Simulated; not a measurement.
# Ta2W3: from a guess to a relaxed structure, part 3 of 3

The task: take a trial cell of Ta2W3 to zero force and stress.

DFT PBE, scalar-relativistic, plane waves, PAW.

## (5) Full relaxation

The end of the coarse run is made exact in the group found at a tolerance of 0.06 Å and reduced to its primitive cell.

input.yaml

```yaml
crystal:
  lattice:
    - [2.743081811, 1.583719022, 4.3678578308]
    - [-2.743081811, 1.583719022, 4.3678578308]
    - [0.0, -3.167438044, 4.3678578308]
  atoms:
    - { symbol: Ta, position: [0.0, 0.0, 0.0] }
    - { symbol: Ta, position: [0.5, 0.5, 0.5] }
    - { symbol: W, position: [0.5, 0.5, 0.0] }
    - { symbol: W, position: [0.0, 0.5, 0.5] }
    - { symbol: W, position: [0.5, 0.0, 0.5] }
basis:
  ecutwfc: 420
kpoints:
  mp_grid: { grid: [12, 12, 12] }
hamiltonian:
  xc: pbe
scf:
  occupations: { method: gaussian, width: 0.1 }
output:
  forces: true
  stress: true
  eigenvalues: true
  write_density: true
  write_potential: true
  elf: true
  volumetric_format: npy
relax:
  adjacent_minimum: "off"
  f_tol: 0.01
  max_steps: 80
  cell: { stress_tol: 0.05 }
```

Started as:

```
$ dft run input.yaml --threads 1 --pin off --max-ram 2560MiB --backend cpu --events-out ev --progress --plain --runs-dir out
```

The program printed:

```text
Warning: RAYON_NUM_THREADS=1 ignored (pool sized by the plan → 1); use --threads N
Engine: dft, x86_64-unknown-linux-gnu
Pseudopotentials: kind: paw
Pseudopotential: Ta, paw, valence charge 13, recommended cutoff 420 eV (normal), Ta.paw
Pseudopotential: W, paw, valence charge 14, recommended cutoff 420 eV (normal), W.paw
Functional definition: PBE
  parameter kappa = 0.804
  parameter beta = 0.06672455060314922
  exchange = pbe_x(kappa = kappa, mu = beta*pi^2/3)
  correlation = pbe_c(beta = beta)
Crystal: 5 atoms, lattice volume = 113.851 Å³
Basis set: ecut = 420 eV, 2205 PW (Γ), exchange–correlation on 80×80×80 points (8 copies of the dense FFT grid, shifted against one another)
Bands: 41, of which v1, the nominal top of the filled ones, is band 34 counted from 1 (33 counted from 0)
Symmetry: 12 space group operations
Space group: R-3m (ITA 166), of the structure as read, at distance tolerance 4.8e-5 Å
k-points: 189 of 1728
Non-local potential: Ta, projectors of the file, l = 0: 3, l = 1: 2, l = 2: 2, l = 3: 1
Non-local potential: W, projectors of the file, l = 0: 3, l = 1: 2, l = 2: 2, l = 3: 1
PAW form: soft (Blöchl's): semilocal exchange-correlation on the pseudo side does not see the compensation charge
PAW one-centre angular grid: Ta, 590 points (default); XC on 64 Gauss nodes
PAW one-centre angular grid: W, 590 points (default); XC on 64 Gauss nodes
Initial density: superposition of atomic densities (neutral atoms: chi_scale 0, normalization atom), corrected by the library's trained network
Initial wavefunctions: pseudopotential atomic-orbital guess
Functional: x = pbe(κ = 0.804, μ = 0.2195149727645171), c = pbe(β = 0.06672455060314922)
SCF iter   1: F=—  HF=-51011.472695 eV  |F-HF|=—  |Δ(HF+E_count)|=         —  Δρ=9.67e-3  dr2=1.04e-1  ethr=1.77e-3  ⟨swp⟩=5.0  Hψ=30228  notcnv=0
preconditioner: auto → Kerker (q_TF=auto, 2.504 Å⁻¹)  [metal: Δε(μ)=0.003 eV  Ē_g=3.737 eV  σ=0.100 eV  W_gap=0.02  n_scr=26 (ndim 8)  ℏωp=18.4 eV  f_vac=0.001  D(μ)=5.31/eV (n_scr^D=58)]
SCF iter   2: F=—  HF=-51011.455960 eV  |F-HF|=—  |Δ(HF+E_count)|=   1.67e-2  Δρ=5.57e-3  dr2=3.69e-2  ethr=1.53e-4  ⟨swp⟩=1.1  Hψ=9290  notcnv=0  defer=1
SCF iter   3: F=—  HF=-51011.447848 eV  |F-HF|=—  |Δ(HF+E_count)|=   8.11e-3  Δρ=6.44e-4  dr2=4.05e-4  ethr=5.43e-5  ⟨swp⟩=2.1  Hψ=10097  notcnv=0  defer=2
SCF iter   4: F=—  HF=-51011.447910 eV  |F-HF|=—  |Δ(HF+E_count)|=   6.20e-5  Δρ=1.88e-4  dr2=7.02e-5  ethr=5.95e-7  ⟨swp⟩=2.0  Hψ=11176  notcnv=0  defer=1
SCF iter   5: F=—  HF=-51011.447906 eV  |F-HF|=—  |Δ(HF+E_count)|=   3.60e-6  Δρ=5.44e-5  dr2=5.37e-6  ethr=1.03e-7  ⟨swp⟩=2.0  Hψ=9506  notcnv=0  defer=14
SCF iter   6: F=—  HF=-51011.447907 eV  |F-HF|=—  |Δ(HF+E_count)|=   8.66e-7  Δρ=1.99e-5  dr2=7.19e-7  ethr=7.90e-9  ⟨swp⟩=2.0  Hψ=9774  notcnv=0  defer=14
SCF iter   7: F=-51011.447907 eV  HF=-51011.447907 eV  |F-HF|=2.66e-8  |Δ(HF+E_count)|=   2.33e-7  Δρ=6.28e-6  dr2=7.11e-8  ethr=1.47e-10  ⟨swp⟩=15.9  Hψ=59182  notcnv=0
SCF 1 converged in 7 iterations: F = -51011.447907 eV  dr2 = 7.11e-8
relax step   1: F+E_penalty+E_count = -51011.44790705 eV  Δ(F+E_penalty+E_count) = +0.000e0 eV  max|allowed force component| = 4.418e-29 eV/Å  Δτ_max = 0.0000 Å  P = +0.406 GPa  Ω = 113.851 Å³  (7 SCF iters, dr2 threshold 1.00e-7 eV, accepted)
Crystal: 5 atoms, lattice volume = 114.761 Å³
Basis set: ecut = 420 eV, 2217 PW (Γ), exchange–correlation on 80×80×80 points (8 copies of the dense FFT grid, shifted against one another)
Initial density: handed on by an earlier stage of this run
Initial wavefunctions: those handed on with the density
iter 1 solved again at ethr=1.39e-6 eV; its pass at ethr=3.10e-3 eV (dr2=9.48e-4 eV) is discarded
SCF iter   1: F=—  HF=-51011.446702 eV  |F-HF|=—  |Δ(HF+E_count)|=         —  Δρ=5.54e-4  dr2=8.93e-4  ethr=1.39e-6  ⟨swp⟩=2.8  Hψ=41645  notcnv=0
preconditioner: auto → Kerker (q_TF=auto, 2.500 Å⁻¹)  [metal: Δε(μ)=0.001 eV  Ē_g=3.678 eV  σ=0.100 eV  W_gap=0.00  n_scr=26 (ndim 8)  ℏωp=18.3 eV  f_vac=0.000  D(μ)=5.46/eV (n_scr^D=58)]
SCF iter   2: F=—  HF=-51011.446559 eV  |F-HF|=—  |Δ(HF+E_count)|=   1.43e-4  Δρ=3.23e-4  dr2=3.53e-4  ethr=1.31e-6  ⟨swp⟩=1.0  Hψ=7762  notcnv=0
SCF iter   3: F=—  HF=-51011.446451 eV  |F-HF|=—  |Δ(HF+E_count)|=   1.09e-4  Δρ=8.58e-5  dr2=2.66e-5  ethr=5.19e-7  ⟨swp⟩=2.0  Hψ=9710  notcnv=0
SCF iter   4: F=—  HF=-51011.446445 eV  |F-HF|=—  |Δ(HF+E_count)|=   5.91e-6  Δρ=3.28e-5  dr2=2.12e-6  ethr=3.91e-8  ⟨swp⟩=2.0  Hψ=9641  notcnv=0
iter 5 did not close the SCF: its close was put off for the readings that it lacked (scf_convergence_deferred on its scf_iter line)
SCF iter   5: F=-51011.446445 eV  HF=-51011.446445 eV  |F-HF|=9.06e-8  |Δ(HF+E_count)|=   4.65e-7  Δρ=8.75e-6  dr2=1.14e-7  ethr=3.12e-9  ⟨swp⟩=2.1  Hψ=9512  notcnv=0
SCF iter   6: F=-51011.446445 eV  HF=-51011.446445 eV  |F-HF|=3.67e-9  |Δ(HF+E_count)|=   1.03e-7  Δρ=1.52e-6  dr2=2.03e-9  ethr=1.67e-10  ⟨swp⟩=7.6  Hψ=50034  notcnv=0
SCF 2 converged in 6 iterations: F = -51011.446445 eV  dr2 = 2.03e-9
relax step   2: F+E_penalty+E_count = -51011.44644518 eV  Δ(F+E_penalty+E_count) = +1.462e-3 eV  max|allowed force component| = 6.037e-29 eV/Å  Δτ_max = 0.0000 Å  P = -0.818 GPa  Ω = 114.761 Å³  energy of the carried Pulay correction = -2.556e-4 eV  (6 SCF iters, dr2 threshold 5.00e-7 eV, rejected (line search))
Crystal: 5 atoms, lattice volume = 114.160 Å³
iter 1 solved again at ethr=5.51e-7 eV; its pass at ethr=3.10e-3 eV (dr2=3.75e-4 eV) is discarded
SCF iter   1: F=—  HF=-51011.448311 eV  |F-HF|=—  |Δ(HF+E_count)|=         —  Δρ=3.51e-4  dr2=3.57e-4  ethr=5.51e-7  ⟨swp⟩=3.1  Hψ=42966  notcnv=0
preconditioner: auto → Kerker (q_TF=auto, 2.503 Å⁻¹)  [metal: Δε(μ)=0.003 eV  Ē_g=3.701 eV  σ=0.100 eV  W_gap=0.02  n_scr=26 (ndim 8)  ℏωp=18.4 eV  f_vac=0.000  D(μ)=5.42/eV (n_scr^D=58)]
SCF iter   2: F=—  HF=-51011.448254 eV  |F-HF|=—  |Δ(HF+E_count)|=   5.69e-5  Δρ=2.09e-4  dr2=1.47e-4  ethr=5.25e-7  ⟨swp⟩=1.0  Hψ=7753  notcnv=0
SCF iter   3: F=—  HF=-51011.448208 eV  |F-HF|=—  |Δ(HF+E_count)|=   4.57e-5  Δρ=5.53e-5  dr2=1.04e-5  ethr=2.17e-7  ⟨swp⟩=2.0  Hψ=9742  notcnv=0
SCF iter   4: F=—  HF=-51011.448201 eV  |F-HF|=—  |Δ(HF+E_count)|=   7.01e-6  Δρ=2.07e-5  dr2=8.13e-7  ethr=1.52e-8  ⟨swp⟩=2.0  Hψ=9607  notcnv=0
SCF iter   5: F=—  HF=-51011.448203 eV  |F-HF|=—  |Δ(HF+E_count)|=   1.70e-6  Δρ=5.47e-6  dr2=4.36e-8  ethr=1.20e-9  ⟨swp⟩=2.0  Hψ=9374  notcnv=0
SCF iter   6: F=—  HF=-51011.448203 eV  |F-HF|=—  |Δ(HF+E_count)|=   3.99e-8  Δρ=9.62e-7  dr2=8.17e-10  ethr=6.41e-11  ⟨swp⟩=2.0  Hψ=10385  notcnv=0
SCF iter   7: F=-51011.448203 eV  HF=-51011.448203 eV  |F-HF|=2.18e-11  |Δ(HF+E_count)|=   1.56e-9  Δρ=1.87e-7  dr2=4.93e-11  ethr=1.00e-12  ⟨swp⟩=6.0  Hψ=42945  notcnv=0
SCF 3 converged in 7 iterations: F = -51011.448203 eV  dr2 = 4.93e-11
relax step   3: F+E_penalty+E_count = -51011.44820270 eV  Δ(F+E_penalty+E_count) = -2.956e-4 eV  max|allowed force component| = 2.566e-29 eV/Å  Δτ_max = 0.0000 Å  P = -0.003 GPa  Ω = 114.160 Å³  energy of the carried Pulay correction = -8.702e-5 eV  (7 SCF iters, accepted)
Initial wavefunctions: pseudopotential atomic-orbital guess (no wavefunctions were taken with the density)
iter 1 solved again at ethr=4.41e-8 eV; its pass at ethr=3.10e-3 eV (dr2=3.00e-5 eV) is discarded
SCF iter   1: F=—  HF=-51011.448259 eV  |F-HF|=—  |Δ(HF+E_count)|=         —  Δρ=6.27e-5  dr2=9.61e-8  ethr=4.41e-8  ⟨swp⟩=4.2  Hψ=56488  notcnv=0
preconditioner: auto → Kerker (q_TF=auto, 2.503 Å⁻¹)  [metal: Δε(μ)=0.003 eV  Ē_g=3.700 eV  σ=0.100 eV  W_gap=0.02  n_scr=26 (ndim 8)  ℏωp=18.4 eV  f_vac=0.000  D(μ)=5.42/eV (n_scr^D=58)]
SCF iter   2: F=—  HF=-51011.448280 eV  |F-HF|=—  |Δ(HF+E_count)|=   2.17e-5  Δρ=3.18e-5  dr2=2.48e-8  ethr=1.41e-10  ⟨swp⟩=2.2  Hψ=11701  notcnv=0
iter 3 did not close the SCF: its close was put off for the readings that it lacked (scf_convergence_deferred on its scf_iter line)
SCF iter   3: F=-51011.448289 eV  HF=-51011.448289 eV  |F-HF|=2.18e-11  |Δ(HF+E_count)|=   8.35e-6  Δρ=1.35e-7  dr2=1.30e-11  ethr=3.65e-11  ⟨swp⟩=1.0  Hψ=7750  notcnv=0
iter 4 did not close the SCF: its close was put off for the readings that it lacked (scf_convergence_deferred on its scf_iter line)
SCF iter   4: F=-51011.448289 eV  HF=-51011.448289 eV  |F-HF|=0.00e0  |Δ(HF+E_count)|=  5.09e-11  Δρ=5.06e-8  dr2=3.07e-12  ethr=1.00e-12  ⟨swp⟩=1.9  Hψ=8849  notcnv=0
iter 5 did not close the SCF: its close was put off for the readings that it lacked (scf_convergence_deferred on its scf_iter line)
SCF iter   5: F=-51011.448289 eV  HF=-51011.448289 eV  |F-HF|=7.28e-12  |Δ(HF+E_count)|=  2.18e-11  Δρ=1.85e-8  dr2=7.31e-13  ethr=1.00e-12  ⟨swp⟩=1.0  Hψ=7749  notcnv=0
iter 6 did not close the SCF: its close was put off for the readings that it lacked (scf_convergence_deferred on its scf_iter line)
SCF iter   6: F=-51011.448289 eV  HF=-51011.448289 eV  |F-HF|=2.18e-11  |Δ(HF+E_count)|=  7.28e-12  Δρ=6.52e-9  dr2=8.68e-14  ethr=1.00e-12  ⟨swp⟩=1.0  Hψ=7749  notcnv=0
SCF iter   7: F=-51011.448289 eV  HF=-51011.448289 eV  |F-HF|=7.28e-12  |Δ(HF+E_count)|=  4.37e-11  Δρ=2.95e-9  dr2=2.33e-14  ethr=1.00e-12  ⟨swp⟩=4.3  Hψ=27055  notcnv=0
SCF 4 converged in 7 iterations: F = -51011.448289 eV  dr2 = 2.33e-14
relax step   4: F+E_penalty+E_count = -51011.44828876 eV  Δ(F+E_penalty+E_count) = -8.606e-5 eV  max|allowed force component| = 6.101e-29 eV/Å  Δτ_max = 0.0000 Å  P = -0.002 GPa  Ω = 114.160 Å³  stress off target by 1.86e-2 GPa  SCF on the basis re-selected at this cell (its energy is not comparable with the rows above)  (7 SCF iters)
basis re-selected at this cell: Δ(F+E_penalty+E_count) = -8.606e-5 eV, ΔP = +0.000 GPa vs the last step (what re-selecting the basis moved, of the pressure what is left beyond the Pulay correction that the steps carried, after the strain that the cell walked since its last selection, with what the two solves' SCF thresholds leave and, on support functions, any second-order correction that the steps lacked; it is no measure of the basis error at this ecutwfc). This SCF's stress stands 1.86e-2 GPa from its target on what of the cell is left free (relax.cell.stress_tol is 5.00e-2 GPa) and its largest allowed force component is 6.10e-29 eV/Å (relax.f_tol is 1.00e-2 eV/Å): within both
SCF converged after 7 iterations
Free energy (F): -51011.448289 eV
Harris-Foulkes:  -51011.448289 eV  (|F-HF|=7.28e-12)
Internal energy: -51011.421167 eV  (E = F + TS)
E sigma→0 (E₀):  -51011.434728 eV
Entropy (-TS):   -0.027122 eV (-5.424 meV/atom)
Fermi energy:    14.209020 eV
--- Per-component energies (eV) ---
  E_band       = -904.957016
  E_kinetic    = 2071.358408
  E_local      = -5171.158706  (includes V_loc(G=0)·N_el)
  E_nonlocal   = 37.893278
  E_hartree    = 1935.558077
  E_xc         = -1229.546969
  E_vxc        = -1113.714966  (∫ρ·V_xc dr)
  E_paw        = -42481.110217  (= ΣΔE_a)
  E_vpaw       = -600.451313  (= ΣTr[D̂ρ^β])
  E_aug_tail   = 0.000122  (compensation charges beyond the density's cutoff)
  E_ewald      = -6174.415159
  E_smearing   = -0.027122  (= −TS)
  E_closure    = 0.000000  (closes the sum)
  Σ components = -51011.448289   (vs F -51011.448289, Δ=0.00e0)
--- Forces (eV/Å), atoms counted from 1 ---
  atom   1  Ta     0.00000000     0.00000000     0.00000000
  atom   2  Ta    -0.00000000    -0.00000000    -0.00000000
  atom   3  W     -0.00000000     0.00000000     0.00000000
  atom   4  W     -0.00000000     0.00000000     0.00000000
  atom   5  W      0.00000000     0.00000000     0.00000000
  max |Σ_I F_I| component: 3.16e-29 eV/Å
--- Stress (GPa, compression-positive) ---
       -0.012684      -0.000000       0.000000
       -0.000000      -0.012684       0.000000
        0.000000       0.000000       0.018563
  P = ⅓ Tr σ = -0.0023 GPa (-0.023 kbar)
--- Band table (eV; the first three rows and the last of 189) ---
  k-point 0: bands = ["-59.2287", "-59.1397", "-59.1397", "-53.9460", "-53.4888", "-24.1891", "-23.8082", "-23.8082", "-23.6980", "-23.5075", "-23.5075", "-23.1447", "-22.9922", "-22.9922", "-20.7325", "-20.1817", "-20.1817", "-20.0119", "-20.0119", "-19.7982", "6.5483", "9.0359", "9.4612", "9.4612", "10.5985", "10.8301", "10.8301", "11.0071", "11.9589", "11.9589", "14.3104", "14.3104", "15.7857", "16.3099", "16.3099", "16.5487", "16.6478", "16.6478", "16.8334", "17.0988", "17.1910"]
  k-point 1: bands = ["-59.2273", "-59.1410", "-59.1397", "-53.9461", "-53.4888", "-24.1738", "-23.8010", "-23.7966", "-23.6943", "-23.5084", "-23.5075", "-23.1521", "-23.0100", "-22.9960", "-20.7327", "-20.1903", "-20.1843", "-20.0148", "-20.0119", "-19.8023", "6.6313", "9.0980", "9.5104", "9.5414", "10.6455", "10.8617", "10.8847", "11.0598", "11.9647", "11.9953", "14.2350", "14.3749", "15.6574", "16.0071", "16.1905", "16.4077", "16.4852", "16.5331", "16.6767", "16.7916", "17.2682"]
  k-point 2: bands = ["-59.2234", "-59.1449", "-59.1397", "-53.9462", "-53.4889", "-24.1305", "-23.7796", "-23.7626", "-23.6840", "-23.5111", "-23.5076", "-23.1765", "-23.0619", "-23.0045", "-20.7332", "-20.2141", "-20.1915", "-20.0233", "-20.0121", "-19.8130", "6.8725", "9.2526", "9.6790", "9.7766", "10.7756", "10.9389", "11.0468", "11.2270", "11.9806", "12.1055", "14.0294", "14.5541", "15.2556", "15.4131", "15.6934", "15.9575", "16.2137", "16.2902", "16.3871", "16.5443", "17.2870"]
  k-point 188: bands = ["-59.2281", "-59.1396", "-59.1396", "-53.9460", "-53.4903", "-24.1321", "-23.8044", "-23.8044", "-23.6238", "-23.4793", "-23.4793", "-23.1445", "-22.9866", "-22.9866", "-20.7327", "-20.1817", "-20.1817", "-20.0761", "-20.0761", "-20.0085", "7.6798", "9.7465", "9.7623", "9.7623", "11.2993", "11.7092", "11.7092", "11.7497", "13.6126", "13.6235", "13.8927", "13.8927", "14.3142", "14.3142", "14.3724", "14.3724", "14.6665", "14.6665", "15.1484", "16.3770", "16.5043"]
--- Relaxed structure (3 steps of the walk, 2 accepted, 1 SCFs on fresh bases) ---
  F+E_penalty+E_count = -51011.44828876 eV   max|allowed force component| = 6.101e-29 eV/Å   (the final SCF, on the basis selected at the relaxed cell)
  cell:  # Å, volume = 114.1597 Å³
    - [2.7453698273337497, 1.5850400088362167, 4.372406955223983]
    - [-2.7453698273337497, 1.5850400088362167, 4.372406955223983]
    - [-2.3548232450269665e-33, -3.1700800176724337, 4.372406955223983]
  atoms:
    - { symbol: Ta, position: [-3.354848132171151e-36, 6.737903326957404e-36, 1.944877717905815e-36] }
    - { symbol: Ta, position: [0.5000000000000001, 0.5000000000000001, 0.49999999999999994] }
    - { symbol: W, position: [0.5, 0.5, -5.551115123125783e-17] }
    - { symbol: W, position: [0.0, 0.5, 0.5] }
    - { symbol: W, position: [0.5, 0.0, 0.5] }
```

It took 2.2 min on 1 thread of Intel Xeon Platinum 8488C (Sapphire Rapids), shared host; peak memory 0.88 GiB.

The steps of the relaxation:

```csv
step,energy from step 1 (eV/cell),largest force component (eV/Å),pressure (GPa),volume (Å³)
1,0.0000,0.0000,0.41,113.85
2,0.0015,0.0000,-0.82,114.76
3,-0.0003,0.0000,0.00,114.16
4,-0.0004,0.0000,0.00,114.16
```

Step 1 is the start. Step 4 repeats the geometry before it on a plane-wave basis chosen anew for that cell, so its energy need not be comparable with the rows above. Step 2 was tried and not accepted.

Lengths and angles in the start's conventional setting:

|  | before | after | change |
| --- | --- | --- | --- |
| a (Å) | 5.486 | 5.491 | +0.1 % |
| b (Å) | 5.486 | 5.491 | +0.1 % |
| c (Å) | 13.104 | 13.117 | +0.1 % |
| volume (Å³/atom) | 22.77 | 22.83 | +0.3 % |
| shortest distance (Å) | 2.698 | 2.700 | +0.1 % |
| space group (0.01 Å) | R-3m | R-3m | same |

The run keeps the 12 symmetry operations of the start, so it could not have lowered the symmetry.

Axes a, b and c in the maps are those of this run's conventional cell (a, b, c = 5.491, 5.491, 13.117 Å).

Density in a lattice plane of the grid's cell (edges 5.49 and 5.49 Å, at 0.000 of the third edge), which holds Ta and W.

Ten even steps from ' ' (0.37 e/Å³) to '@' (5.13 e/Å³):
```
##%%++::        ::##@@@@@@@@**::        ::**%%##
##==::          --**%%@@%%++::          ::++####
::..            ..--====::..            ..--==--
                  ....                    ....  
                                                
    ....                    ....                
::====--..            ..::====--::            ..
%%@@%%**--          ::++%%@@%%**--          ::++
@@@@@@**::        ::**@@@@@@@@##::        ::**@@
**@@@@++..      ..++@@@@**@@@@++..      ..++@@@@
@@@@**::        ::##@@@@@@@@**::        ::**@@@@
%%++::          --**%%@@%%++::          --**%%@@
::..            ::--====::..            ..--====
                  ....                    ....  
                                                
    ....                    ....                
::--==--..            ..::====--..            ..
######++::          ::++%%@@%%**--          ::==
####%%**::        ::**@@@@@@@@##::        ::++%%
++##%%==..      ..++@@@@**@@@@++..      ..==%%##
```
Columns run along the first of these edges and rows up along the second, over one cell in 24 and 20 even steps from the bottom left corner. Atoms in the plane (fractional): Ta at (0.00, 0.00), W at (0.50, 0.00), W at (0.00, 0.50), W at (0.50, 0.50).

ELF in the same plane.

Ten even steps from '0' (0.00) to '9' (0.70):
```
489644447984489645447974
996456447999996455447999
754566445888754576446898
345666433444445665434454
444444444444444444444444
445443456654445544466654
789853466544789864467545
999974455458999974465469
448963444698448974454698
028953435982028953435982
489645447984489644436984
996456447999985455447999
754576446898744566435898
445666444554445665434454
444444444444444444444444
345443456654444433466654
789864467545788854466545
999974455469999974465469
447974454698448974444698
028953445982028954435982
```
Columns run along the first of these edges and rows up along the second, over one cell in 24 and 20 even steps from the bottom left corner. Atoms in the plane (fractional): Ta at (0.00, 0.00), W at (0.50, 0.00), W at (0.00, 0.50), W at (0.50, 0.50).

Both are smooth fields of the valence electrons: close to the nuclei they are not physical.

The highest ELF values outside the cores: 0.59 between the atoms, 1.8 Å from W.

## (6) Variant: dispersion d4, hubbard.sites [{species: W, l: d, u_eff: 5.0}], hubbard.double_counting amf, preconditioner local_kerker

input.yaml

```yaml
crystal:
  lattice:
    - [2.7453698273, 1.5850400088, 4.3724069552]
    - [-2.7453698273, 1.5850400088, 4.3724069552]
    - [0.0, -3.1700800177, 4.3724069552]
  atoms:
    - { symbol: Ta, position: [0.0, 0.0, 0.0] }
    - { symbol: Ta, position: [0.5, 0.5, 0.5] }
    - { symbol: W, position: [0.5, 0.5, 0.0] }
    - { symbol: W, position: [0.0, 0.5, 0.5] }
    - { symbol: W, position: [0.5, 0.0, 0.5] }
basis:
  ecutwfc: 420
kpoints:
  mp_grid: { grid: [12, 12, 12] }
hamiltonian:
  xc: pbe
  dispersion: d4
  hubbard: { sites: [{ species: W, l: d, u_eff: 5.0 }], double_counting: amf }
scf:
  occupations: { method: gaussian, width: 0.1 }
  mixing: { preconditioner: local_kerker }
output:
  forces: true
  eigenvalues: true
  stress: true
```

Started as:

```
$ dft run input.yaml --threads 1 --pin off --max-ram 2560MiB --backend cpu --events-out ev --progress --plain --runs-dir out
```

The program printed (excerpt; [...] marks lines left out):

```text
Warning: RAYON_NUM_THREADS=1 ignored (pool sized by the plan → 1); use --threads N
Ta: projections on atomic orbitals take those of the free atom [Kr 4d10 4f14] 5s2 5p6 5d3 6s2, of charge +0.00 (hamiltonian.pseudopotentials.projection_atoms); the dataset's partial waves leave at most 6.0e-5 of an orbital's norm unspanned inside its sphere
[...]
  atom   2  Ta     0.00000000    -0.00000000     0.00000000
  atom   3  W      0.00000000    -0.00000000     0.00000000
  atom   4  W      0.00000000    -0.00000000     0.00000000
  atom   5  W      0.00000000     0.00000000    -0.00000000
[...]
--- Stress (GPa, compression-positive) ---
        0.250668       0.000000       0.000000
        0.000000       0.250668       0.000000
        0.000000       0.000000      -1.971130
  P = ⅓ Tr σ = -0.4899 GPa (-4.899 kbar)
--- Band table (eV; the first three rows and the last of 189) ---
[...]
Occupation matrices written to <dir>
```

Run time: 52 s. Hardware: 1 thread of Intel Xeon Platinum 8488C (Sapphire Rapids), shared host; peak memory 1.5 GiB.

```csv
run,ending,energy change,pressure (GPa),gap (eV),force (eV/Å),cycles,time
step 5,converged,0,0.0,0.00,0.00,-,2.2 min
variant,converged,-533.5 meV/atom (U changed: no physical gain or loss) (offset of the dispersion model),-0.5,0.00,0.00,10,52 s
```

The U term adds an energy of its own, so the shift says nothing about which run is better.

## (7) Summary of results

What follows sums up all 3 parts. Changes of volume or cell count from the first structure of part 1.

| quantity | value |
| --- | --- |
| symmetry at the end (tolerance 0.05 Å) | space group R-3m (No. 166) |
| conventional cell | a = 5.491 Å, b = 5.491 Å, c = 13.117 Å, α = 90.00°, β = 90.00°, γ = 120.00° |
| volume | 22.83 Å³/atom |
| energy over the elements | +1.51 eV/atom |
| gap on the mesh | none (metal) |

**Reading.** The space group R-3m (No. 166) is kept, and the volume per atom shrinks by 20.7 % from the first guess. With a positive formation energy it can't be a ground state. No finished test with a distortion of lower symmetry is shown, so the end may be a saddle point. Spin-orbit coupling is left out for Ta, W.
